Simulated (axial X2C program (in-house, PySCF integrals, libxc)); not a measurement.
# A two-component session on LuN⁺: properties at the nuclei

Aim: properties at the nuclei of LuN⁺, with spin–orbit coupling in the Hamiltonian from the start.

Method: two-component X2C with atomic mean-field terms, Lu dyall-cv3z, N dyall-av3z; program: an in-house X2C program for linear molecules on PySCF integrals.

All values are calculated.

**1. Input**

The input, task.json:

```json
{"zs": [71, 7], "q": 1, "bas": ["dyall-cv3z", "dyall-av3z"], "r0": 1.91, "levels": ["PBE0", "HF", "PBE50", "PBE", "BP86"], "nst": 3}
```

Keys: zs atomic numbers; q charge; bas basis sets; r0 starting distance in Å; levels methods (HF also brings MP2); nst determinants followed.

Started as:

```
> python soeom.py task.json out
```

Nuclei are Gaussian, cores are contracted, and the Gaunt term is on.

**2. Expectation values, lowest determinant**

R = 1.769 Å. State: Ω = 1/2 (unpaired: ω = 1/2).

Output of the PBE0 run:

```text
two-component X2C + atomic mean field  PBE0
basis functions 263  fitting functions 1215  grid points 5075
iter        total energy     max residual
   1     -14615.334921204     9.95e-06
   2     -14615.334921205     6.62e-06
converged
one-electron -20331.74276828  Coulomb 5891.51094396  exact exchange -76.61726152  xc functional -235.05831072  nuclear repulsion 148.67217288  atomic mean-field constant -12.09969753
```

The highest occupied spinor is 60% N p, 31% Lu d, 4% Lu f.

```
level  Eeff magnitude (GV/cm)  Ws magnitude Lu (kHz)  A∥/gI Lu (MHz)  qzz Lu (a.u.)  A∥/gI N (MHz)  qzz N (a.u.)
 PBE0                    13.9                   27.1            2890          -4.17            338          1.01
   HF                    13.9                   26.6            2510          -3.55            425          0.80
PBE50                    14.4                   28.1            2720          -3.81            347          0.95
  PBE                    13.1                   25.3            3190          -4.56            332          1.07
 BP86                    12.9                   24.9            3180          -4.57            322          1.07
```

Eeff is the effective electric field on the electron dipole moment in this Ω state and Ws the scalar–pseudoscalar constant (defined with the proton number Z and per Ω); A∥ is the parallel hyperfine constant, which follows by multiplying with the nuclear g factor gI = μI/(I μN); qzz is the electric field gradient, eQq0 = 234.96 MHz × Q/barn × qzz. The operators were transformed with the bare-nucleus X2C matrices.

**3. Expectation values, a higher determinant**

R = 1.769 Å. State: Ω = 3/2 (unpaired: ω = 3/2), 0.68 eV above the lowest in the PBE0 search for states (made at or near this distance, with looser thresholds).

Output of the PBE0 run:

```text
two-component X2C + atomic mean field  PBE0
basis functions 263  fitting functions 1215  grid points 5075
iter        total energy     max residual
   1     -14615.309850930     8.89e-05
   2     -14615.309850932     6.35e-06
converged
one-electron -20331.63586286  Coulomb 5891.43513675  exact exchange -76.61848499  xc functional -235.06311518  nuclear repulsion 148.67217288  atomic mean-field constant -12.09969753
```

The highest occupied spinor is 62% N p, 20% Lu d, 7% Lu p.

```
level  Eeff magnitude (GV/cm)  Ws magnitude Lu (kHz)  A∥/gI Lu (MHz)  qzz Lu (a.u.)  A∥/gI N (MHz)  qzz N (a.u.)
 PBE0                   0.669                   0.85            72.8          -5.46             82         -1.15
   HF                     2.8                   2.04             148          -3.05           80.6         -1.22
PBE50                    1.08                   1.08            96.2          -4.56           80.1         -1.18
  PBE                   0.332                  0.657            53.5          -6.41             83         -1.10
 BP86                    0.48                  0.727            78.6          -6.47           81.1         -1.12
```

**4. Expectation values, a higher determinant**

R = 1.769 Å. State: Ω = 5/2 (unpaired: 2 × ω = 1/2, ω = 3/2), 1.67 eV above the lowest in the PBE0 search for states (made at or near this distance, with looser thresholds).

Output of the PBE0 run:

```text
two-component X2C + atomic mean field  PBE0
basis functions 263  fitting functions 1215  grid points 5075
iter        total energy     max residual
   1     -14615.273602651     5.76e-06
   2     -14615.273602651     5.19e-06
converged
one-electron -20328.55550874  Coulomb 5888.30443597  exact exchange -76.60955579  xc functional -234.98544944  nuclear repulsion 148.67217288  atomic mean-field constant -12.09969753
```

The highest occupied spinor is 58% Lu s, 17% Lu d, 12% N p.

| level | Eeff magnitude (GV/cm) | Ws magnitude Lu (kHz) | A∥/gI Lu (MHz) | qzz Lu (a.u.) | A∥/gI N (MHz) | qzz N (a.u.) |
| --- | --- | --- | --- | --- | --- | --- |
| PBE0 | 3.17 | 0.269 | 2980 | -4.83 | 137 | 0.58 |
| HF | 9.59 | 2.56 | 2740 | -5.93 | 146 | 0.52 |
| PBE50 | 3.37 | 0.303 | 2960 | -5.11 | 138 | 0.57 |
| PBE | 3.46 | 0.428 | 3020 | -4.47 | 135 | 0.57 |
| BP86 | 3.85 | 0.567 | 3060 | -4.48 | 133 | 0.56 |

**5. Results**

```
                                  quantity                                     value
                              lowest state               Ω = 1/2 (unpaired: ω = 1/2)
              Eeff magnitude (GV/cm), PBE0                                      13.9
               Ws magnitude Lu (kHz), PBE0                                      27.1
                      A∥/gI Lu (MHz), PBE0                                      2890
                       qzz Lu (a.u.), PBE0                                     -4.17
                              higher state               Ω = 3/2 (unpaired: ω = 3/2)
Eeff magnitude (GV/cm), PBE0, higher state                                     0.669
 Ws magnitude Lu (kHz), PBE0, higher state                                      0.85
        A∥/gI Lu (MHz), PBE0, higher state                                      72.8
         qzz Lu (a.u.), PBE0, higher state                                     -5.46
                              higher state  Ω = 5/2 (unpaired: 2 × ω = 1/2, ω = 3/2)
Eeff magnitude (GV/cm), PBE0, higher state                                      3.17
 Ws magnitude Lu (kHz), PBE0, higher state                                     0.269
        A∥/gI Lu (MHz), PBE0, higher state                                      2980
         qzz Lu (a.u.), PBE0, higher state                                     -4.83
```

In the first state, the effective field runs from 12.9 to 14.4 GV/cm over the mean-field levels. The expectation values come from single determinants. Eeff is the effective electric field on the electron dipole moment in this Ω state and Ws the scalar–pseudoscalar constant (defined with the proton number Z and per Ω); A∥ is the parallel hyperfine constant, which follows by multiplying with the nuclear g factor gI = μI/(I μN); qzz is the electric field gradient, eQq0 = 234.96 MHz × Q/barn × qzz. The operators were transformed with the bare-nucleus X2C matrices.

Time and hardware: 3 timed runs behind this (inputs of 2 atoms) took 4.6 to 5.2 s of wall time each, on one thread of Intel Xeon 6975P-C (Granite Rapids). The hosts were shared with other jobs.
